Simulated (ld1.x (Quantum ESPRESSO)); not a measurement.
# A PAW potential for curium, from input to tests

Do these settings give a usable potential? It is generated, then checked for transferability, scattering, ghosts and hardness.

The numbers are computed with ld1.x (Quantum ESPRESSO) 7.5 (PBE, scalar-relativistic, spin-unpolarised reference atom).

**1. Starting point**

Typed settings, in words:

| Item | Value |
| --- | --- |
| element | curium (Cm, Z = 96) |
| type | PAW |
| frozen core | [Xe] 4f14 5d10 |
| valence charge | 18 |
| reference configuration | 5f7 6s2 6p6 6d1 7s2 7p0 |
| partial waves | 6s (bound): rcut 1.95, rcutus 2.30 bohr; 7s (bound): rcut 1.95, rcutus 2.30 bohr; 6p (bound): rcut 2.30, rcutus 2.60 bohr; 7p (bound, empty): rcut 2.30, rcutus 2.60 bohr; 6d (bound): rcut 2.25, rcutus 3.10 bohr; 6d channel at 0.25 Ry: rcut 2.25, rcutus 3.10 bohr; 5f (bound): rcut 1.40, rcutus 1.55 bohr; 5f channel at 1.8 Ry: rcut 1.40, rcutus 1.55 bohr |
| local potential | all-electron potential smoothed inside 3.00 bohr (lloc = -1) |
| core correction | Bessel-smoothed model core inside 1.76 bohr |
| augmentation charge | BG, radius 1.25 bohr |

The outer shells as boxes (Hund's rule for the drawing; the calculation is spin-unpolarised):

```
[Xe] core
4f [↑↓][↑↓][↑↓][↑↓][↑↓][↑↓][↑↓]
5d [↑↓][↑↓][↑↓][↑↓][↑↓]
5f [↑ ][↑ ][↑ ][↑ ][↑ ][↑ ][↑ ]
6s [↑↓]
6p [↑↓][↑↓][↑↓]
6d [↑ ][  ][  ][  ][  ]
7s [↑↓]
7p [  ][  ][  ]
```

The nodes and maxima of the atom's own shells, from an earlier all-electron run, set the scale for the radii.

All-electron outer shells of the reference configuration (PBE, scalar-relativistic, ld1.x):

| shell | level (eV) | outermost node (bohr) | outermost maximum (bohr) |
| --- | --- | --- | --- |
| 5p | -247.49 | 0.38 | 0.65 |
| 5d | -121.04 | 0.40 | 0.73 |
| 6s | -56.05 | 0.72 | 1.23 |
| 6p | -25.95 | 0.82 | 1.49 |
| 5f | -6.80 | 0.40 | 0.91 |
| 7s | -4.53 | 1.60 | 3.23 |
| 6d | -2.01 | 0.98 | 2.25 |
| 7p | -1.11 | 2.06 | 4.82 |

**2. Generating the potential**

Contents of Cm.in:

```
 &input
   title='Cm', zed=96., rel=1, dft='PBE', iswitch=3,
   config='[Rn] 5f7 6d1 7s2 7p0',
   nld=4, rlderiv=3.35, eminld=-6.0, emaxld=5.0, deld=0.02
 /
 &inputp
   pseudotype=3, lpaw=.true., tm=.true., lloc=-1, rcloc=3.00,
   nlcc=.true., new_core_ps=.true., rcore=1.76,
   which_augfun='BG', rmatch_augfun=1.25,
   file_pseudopw='Cm.UPF', file_wfcaegen='ae.wfc', file_wfcncgen='nc.wfc', file_beta='beta', file_chi='chi', file_wfcusgen='us.wfc'
 /
8
6S  1  0   2.00   0.00  1.95  2.30  0.0
7S  2  0   2.00   0.00  1.95  2.30  0.0
6P  2  1   6.00   0.00  2.30  2.60  0.0
7P  3  1   0.00   0.00  2.30  2.60  0.0
6D  3  2   1.00   0.00  2.25  3.10  0.0
6D  3  2   0.00   0.25  2.25  3.10  0.0
5F  4  3   7.00   0.00  1.40  1.55  0.0
5F  4  3   0.00   1.80  1.40  1.55  0.0
 &test
   configts(1)='5f7 6s2 6p6 6d1 7s2 7p0'
 /
```

Command:

```console
ld1.x < Cm.in > Cm.out
```

The output, Cm.out (without the banner and most projector matrices):

```text
     Program LD1 v.7.5
     --------------------------- All-electron run ----------------------------

     Cm
     scalar relativistic calculation

     atomic number is 96.00
     dft =PBE   lsd =0 sic =0 latt =0  beta=0.20 tr2=1.0E-14
     Exchange-correlation= PBE
                           (   1   4   3   4   0   0   0)
     mesh =1295 r(mesh) = 100.54967 a.u. xmin = -7.00 dx = 0.01250
     1 Ry =  13.60569312 eV, c = 137.03599908

     n l     nl                  e(Ry)          e(Ha)          e(eV)
     1 0     1S 1( 2.00)     -9480.2851     -4740.1425   -128985.8495
     2 0     2S 1( 2.00)     -1802.1916      -901.0958    -24520.0662
     2 1     2P 1( 6.00)     -1471.7735      -735.8868    -20024.4991
     3 0     3S 1( 2.00)      -461.4382      -230.7191     -6278.1860
     3 1     3P 1( 6.00)      -370.7350      -185.3675     -5044.1065
     4 0     4S 1( 2.00)      -120.7101       -60.3550     -1642.3446
     4 1     4P 1( 6.00)       -91.1636       -45.5818     -1240.3438
     3 2     3D 1(10.00)      -297.6655      -148.8328     -4049.9459
     5 0     5S 1( 2.00)       -27.5122       -13.7561      -374.3226
     5 1     5P 1( 6.00)       -18.1903        -9.0951      -247.4914
     4 2     4D 1(10.00)       -63.3729       -31.6865      -862.2323
     6 0     6S 1( 2.00)        -4.1198        -2.0599       -56.0523
     5 2     5D 1(10.00)        -8.8965        -4.4482      -121.0430
     4 3     4F 1(14.00)       -34.5674       -17.2837      -470.3137
     6 1     6P 1( 6.00)        -1.9073        -0.9536       -25.9496
     5 3     5F 1( 7.00)        -0.4998        -0.2499        -6.7995
     6 2     6D 1( 1.00)        -0.1475        -0.0737        -2.0065
     7 0     7S 1( 2.00)        -0.3327        -0.1663        -4.5265
     7 1     7P 1( 0.00)        -0.0818        -0.0409        -1.1125

     final scf error:  4.9E-15 reached in  34 iterations

     Etot =  -62451.317556 Ry,  -31225.658778 Ha, -849693.461798 eV

     Ekin =   75031.873197 Ry,   37515.936599 Ha, 1020860.641167 eV
     Encl = -159527.234796 Ry,  -79763.617398 Ha,-2170478.601395 eV
     Eh   =   23064.046772 Ry,   11532.023386 Ha,  313802.342558 eV
     Exc  =   -1020.002730 Ry,    -510.001365 Ha,  -13877.844128 eV

     normalization and overlap integrals

     s(1S/1S) =  1.000000  <r> =   0.0128  <r2> =    0.0002  r(max) =   0.0075
     s(2S/2S) =  1.000000  <r> =   0.0536  <r2> =    0.0034  r(max) =   0.0450
     s(2P/2P) =  1.000000  <r> =   0.0506  <r2> =    0.0031  r(max) =   0.0392
     s(3S/3S) =  1.000000  <r> =   0.1385  <r2> =    0.0220  r(max) =   0.1285
     s(3P/3P) =  1.000000  <r> =   0.1439  <r2> =    0.0240  r(max) =   0.1318
     s(4S/4S) =  1.000000  <r> =   0.2986  <r2> =    0.1006  r(max) =   0.2860
     s(4P/4P) =  1.000000  <r> =   0.3237  <r2> =    0.1189  r(max) =   0.3082
     s(3D/3D) =  1.000000  <r> =   0.1312  <r2> =    0.0201  r(max) =   0.1079
     s(5S/5S) =  1.000000  <r> =   0.6128  <r2> =    0.4196  r(max) =   0.5831
     s(5P/5P) =  1.000000  <r> =   0.6923  <r2> =    0.5377  r(max) =   0.6526
     s(4D/4D) =  1.000000  <r> =   0.3351  <r2> =    0.1291  r(max) =   0.3082
     s(6S/6S) =  1.000000  <r> =   1.3433  <r2> =    2.0162  r(max) =   1.2345
     s(5D/5D) =  1.000000  <r> =   0.8043  <r2> =    0.7343  r(max) =   0.7303
     s(4F/4F) =  1.000000  <r> =   0.3275  <r2> =    0.1250  r(max) =   0.2653
     s(6P/6P) =  1.000000  <r> =   1.6819  <r2> =    3.1899  r(max) =   1.4891
     s(5F/5F) =  1.000000  <r> =   1.2305  <r2> =    1.8751  r(max) =   0.9145
     s(6D/6D) =  1.000000  <r> =   3.2064  <r2> =   12.6184  r(max) =   2.2494
     s(7S/7S) =  1.000000  <r> =   3.8264  <r2> =   16.6147  r(max) =   3.2322
     s(7P/7P) =  1.000000  <r> =   5.9891  <r2> =   41.5126  r(max) =   4.8218

     ------------------------ End of All-electron run ------------------------

     --------------------- Generating PAW atomic setup --------------------

      Generating local potential from pseudized AE potential:
      Matching radius rcloc =   3.0000

      Local pseudo, rcloc= 3.036 Estimated cut-off energy=     2.68 Ry

      Computing core charge for nlcc:

       r > 1.77 : true rho core
      Core charge pseudized with two Bessel functions
      Integrated core pseudo-charge :   3.36
      Wfc-us  6S rcutus= 2.306  Estimated cut-off energy=    10.70 Ry
      Wfc-us  7S rcutus= 2.306  Estimated cut-off energy=    21.58 Ry
      Wfc-us  6P rcutus= 2.613  Estimated cut-off energy=    12.56 Ry
      Wfc-us  7P rcutus= 2.613  Estimated cut-off energy=    23.01 Ry
      Wfc-us  6D rcutus= 3.113  Estimated cut-off energy=    11.76 Ry
      Wfc-us  6D rcutus= 3.113  Estimated cut-off energy=    13.54 Ry
      Wfc-us  5F rcutus= 1.546  Estimated cut-off energy=    66.36 Ry
      Wfc-us  5F rcutus= 1.546  Estimated cut-off energy=    98.95 Ry

     Required augmentation: BG   radius:    1.250000
     Message from routine us2paw:
     WARNING: using Bloechl style augmentation functions is not a good idea, as analytical overlap are not implemented in pwscf: use BESSEL or GAUSS instead.
     Message from routine us2paw:
     WARNING: using Bloechl style augmentation functions is not a good idea, as analytical overlap are not implemented in pwscf: use BESSEL or GAUSS instead.
     Message from routine us2paw:
     WARNING: using Bloechl style augmentation functions is not a good idea, as analytical overlap are not implemented in pwscf: use BESSEL or GAUSS instead.
     Message from routine us2paw:
     WARNING: using Bloechl style augmentation functions is not a good idea, as analytical overlap are not implemented in pwscf: use BESSEL or GAUSS instead.
     [... 1 repeated line left out ...]
     WARNING: using Bloechl style augmentation functions is not a good idea, as analytical overlap are not implemented in pwscf: use BESSEL or GAUSS instead.
     [... 1 repeated line left out ...]
     WARNING: using Bloechl style augmentation functions is not a good idea, as analytical overlap are not implemented in pwscf: use BESSEL or GAUSS instead.
     [... 1 repeated line left out ...]
     WARNING: using Bloechl style augmentation functions is not a good idea, as analytical overlap are not implemented in pwscf: use BESSEL or GAUSS instead.
     [... 1 repeated line left out ...]
     WARNING: using Bloechl style augmentation functions is not a good idea, as analytical overlap are not implemented in pwscf: use BESSEL or GAUSS instead.
     [... 1 repeated line left out ...]
     WARNING: using Bloechl style augmentation functions is not a good idea, as analytical overlap are not implemented in pwscf: use BESSEL or GAUSS instead.
     [... 1 repeated line left out ...]
     WARNING: using Bloechl style augmentation functions is not a good idea, as analytical overlap are not implemented in pwscf: use BESSEL or GAUSS instead.
     [... 1 repeated line left out ...]
     WARNING: using Bloechl style augmentation functions is not a good idea, as analytical overlap are not implemented in pwscf: use BESSEL or GAUSS instead.
     [... 1 repeated line left out ...]
     WARNING: using Bloechl style augmentation functions is not a good idea, as analytical overlap are not implemented in pwscf: use BESSEL or GAUSS instead.
     [... 1 repeated line left out ...]
     WARNING: using Bloechl style augmentation functions is not a good idea, as analytical overlap are not implemented in pwscf: use BESSEL or GAUSS instead.
     [... 1 repeated line left out ...]
     WARNING: using Bloechl style augmentation functions is not a good idea, as analytical overlap are not implemented in pwscf: use BESSEL or GAUSS instead.
     [... 1 repeated line left out ...]
     WARNING: using Bloechl style augmentation functions is not a good idea, as analytical overlap are not implemented in pwscf: use BESSEL or GAUSS instead.
     [... 1 repeated line left out ...]
     WARNING: using Bloechl style augmentation functions is not a good idea, as analytical overlap are not implemented in pwscf: use BESSEL or GAUSS instead.
     [... 1 repeated line left out ...]
     WARNING: using Bloechl style augmentation functions is not a good idea, as analytical overlap are not implemented in pwscf: use BESSEL or GAUSS instead.
     [... 1 repeated line left out ...]
     WARNING: using Bloechl style augmentation functions is not a good idea, as analytical overlap are not implemented in pwscf: use BESSEL or GAUSS instead.
     [... 1 repeated line left out ...]
     WARNING: using Bloechl style augmentation functions is not a good idea, as analytical overlap are not implemented in pwscf: use BESSEL or GAUSS instead.
     [... 1 repeated line left out ...]
     WARNING: using Bloechl style augmentation functions is not a good idea, as analytical overlap are not implemented in pwscf: use BESSEL or GAUSS instead.
     [... 1 repeated line left out ...]
     WARNING: using Bloechl style augmentation functions is not a good idea, as analytical overlap are not implemented in pwscf: use BESSEL or GAUSS instead.
     [... 1 repeated line left out ...]
     WARNING: using Bloechl style augmentation functions is not a good idea, as analytical overlap are not implemented in pwscf: use BESSEL or GAUSS instead.
     [... 1 repeated line left out ...]
     WARNING: using Bloechl style augmentation functions is not a good idea, as analytical overlap are not implemented in pwscf: use BESSEL or GAUSS instead.
     [... 1 repeated line left out ...]
     WARNING: using Bloechl style augmentation functions is not a good idea, as analytical overlap are not implemented in pwscf: use BESSEL or GAUSS instead.
     [... 1 repeated line left out ...]
     WARNING: using Bloechl style augmentation functions is not a good idea, as analytical overlap are not implemented in pwscf: use BESSEL or GAUSS instead.
     [... 1 repeated line left out ...]
     WARNING: using Bloechl style augmentation functions is not a good idea, as analytical overlap are not implemented in pwscf: use BESSEL or GAUSS instead.
     [... 1 repeated line left out ...]
     WARNING: using Bloechl style augmentation functions is not a good idea, as analytical overlap are not implemented in pwscf: use BESSEL or GAUSS instead.
     [... 1 repeated line left out ...]
     WARNING: using Bloechl style augmentation functions is not a good idea, as analytical overlap are not implemented in pwscf: use BESSEL or GAUSS instead.
     [... 1 repeated line left out ...]
     WARNING: using Bloechl style augmentation functions is not a good idea, as analytical overlap are not implemented in pwscf: use BESSEL or GAUSS instead.
     [... 1 repeated line left out ...]
     WARNING: using Bloechl style augmentation functions is not a good idea, as analytical overlap are not implemented in pwscf: use BESSEL or GAUSS instead.
     Gaussians generated with zeta:    21.622500

     Estimated PAW energy =-1181.139252 Ryd

     The PAW screened D coefficients
    -0.22602     0.80328     0.00000     0.00000     0.00000     0.00000
     0.00000     0.00000
     0.80328     0.23269     0.00000     0.00000     0.00000     0.00000
     0.00000     0.00000
     0.00000     0.00000    -0.99181    -0.05523     0.00000     0.00000
     0.00000     0.00000
     0.00000     0.00000    -0.05523    -0.11929     0.00000     0.00000
     0.00000     0.00000
     0.00000     0.00000     0.00000     0.00000    -0.13680    -0.09615
     0.00000     0.00000
     0.00000     0.00000     0.00000     0.00000    -0.09615    -0.06522
     0.00000     0.00000
     0.00000     0.00000     0.00000     0.00000     0.00000     0.00000
    -5.40741    -3.30945
     0.00000     0.00000     0.00000     0.00000     0.00000     0.00000
    -3.30945    -2.89514

     The PAW descreened D coefficients (US)
    -4.04908    -2.64211     0.00000     0.00000     0.00000     0.00000
     0.00000     0.00000
    -2.64211    -2.01129     0.00000     0.00000     0.00000     0.00000
     0.00000     0.00000
     0.00000     0.00000    -0.37820    -1.48636     0.00000     0.00000
     0.00000     0.00000
     0.00000     0.00000    -1.48636    -1.06989     0.00000     0.00000
     0.00000     0.00000
     0.00000     0.00000     0.00000     0.00000     0.50360     0.44488
     0.00000     0.00000
     0.00000     0.00000     0.00000     0.00000     0.44488     0.38410
     0.00000     0.00000
     0.00000     0.00000     0.00000     0.00000     0.00000     0.00000
    -2.21075    -1.42838
     0.00000     0.00000     0.00000     0.00000     0.00000     0.00000
    -1.42838    -1.80875

     ------------------- End of pseudopotential generation -------------------

     [... the all-electron block is printed once more ...]


     Computing logarithmic derivative in   3.33483
     Computing logarithmic derivative in   3.33483
     Computing the partial wave expansion
     R is outside the sphere for l=    0 j= 0.00
     R is outside the sphere for l=    0 j= 0.00
     R is outside the sphere for l=    1 j= 0.00
     R is outside the sphere for l=    1 j= 0.00
     R is outside the sphere for l=    2 j= 0.00
     R is outside the sphere for l=    2 j= 0.00
     R is outside the sphere for l=    3 j= 0.00
     R is outside the sphere for l=    3 j= 0.00

     ---------------------- Testing the pseudopotential ----------------------

     Cm
     scalar relativistic calculation

     atomic number is 96.00   valence charge is 18.00
     dft = SLA  PW   PBX  PBC   lsd =0 sic =0 latt =0  beta=0.20 tr2=1.0E-14
     mesh =1295 r(mesh) = 100.54967 xmin = -7.00 dx = 0.01250

     n l     nl             e AE (Ry)        e PS (Ry)    De AE-PS (Ry)
     4 3     5F   1( 7.00)       -0.49976       -0.49978        0.00002
     1 0     6S   1( 2.00)       -4.11977       -4.11973       -0.00003
     2 1     6P   1( 6.00)       -1.90726       -1.90726       -0.00000
     3 2     6D   1( 1.00)       -0.14747       -0.14748        0.00000
     2 0     7S   1( 2.00)       -0.33269       -0.33267       -0.00002
     3 1     7P   1( 0.00)       -0.08176       -0.08176       -0.00001

     eps = 8.5E-15  iter = 12

     Etot =  -62451.317556 Ry,  -31225.658778 Ha, -849693.461798 eV
     Etotps = -1181.139250 Ry,    -590.569625 Ha,  -16070.218165 eV

     Ekin =     391.778316 Ry,     195.889158 Ha,    5330.415539 eV
     Encl =    -726.546164 Ry,    -363.273082 Ha,   -9885.164147 eV
     Ehrt =     173.631325 Ry,      86.815662 Ha,    2362.374518 eV
     Ecxc =   -1020.002726 Ry,    -510.001363 Ha,  -13877.844075 eV
     (Ecc =      -3.941452 Ry,      -1.970726 Ha,     -53.626183 eV)

     ---------------------- End of pseudopotential test ----------------------
```

Wall time 2.2 s (1 thread of Neoverse-V2, shared host). This counts the later configuration tests of the new file too.

Partial waves on a coarse radial grid (AE all-electron, PS pseudo):

```tsv
r (bohr)	7p AE	7p PS
0.155	0.0059	-0.0187
0.310	-0.0487	-0.0710
0.465	0.0843	-0.1461
0.620	0.0987	-0.2291
0.775	0.0169	-0.3036
0.930	-0.0792	-0.3559
1.085	-0.1479	-0.3769
1.240	-0.1799	-0.3643
1.395	-0.1798	-0.3216
1.550	-0.1559	-0.2572
1.705	-0.1165	-0.1814
1.860	-0.0680	-0.1037
2.015	-0.0154	-0.0311
2.170	0.0380	0.0332
2.325	0.0900	0.0893
2.480	0.1393	0.1393
2.635	0.1852	0.1852
2.790	0.2272	0.2272
2.945	0.2651	0.2651
3.100	0.2990	0.2990
3.255	0.3289	0.3289
3.410	0.3550	0.3550
3.565	0.3775	0.3775
3.720	0.3964	0.3964
3.875	0.4121	0.4121
4.030	0.4247	0.4247
```

(Part 1 of 2 ends here.)
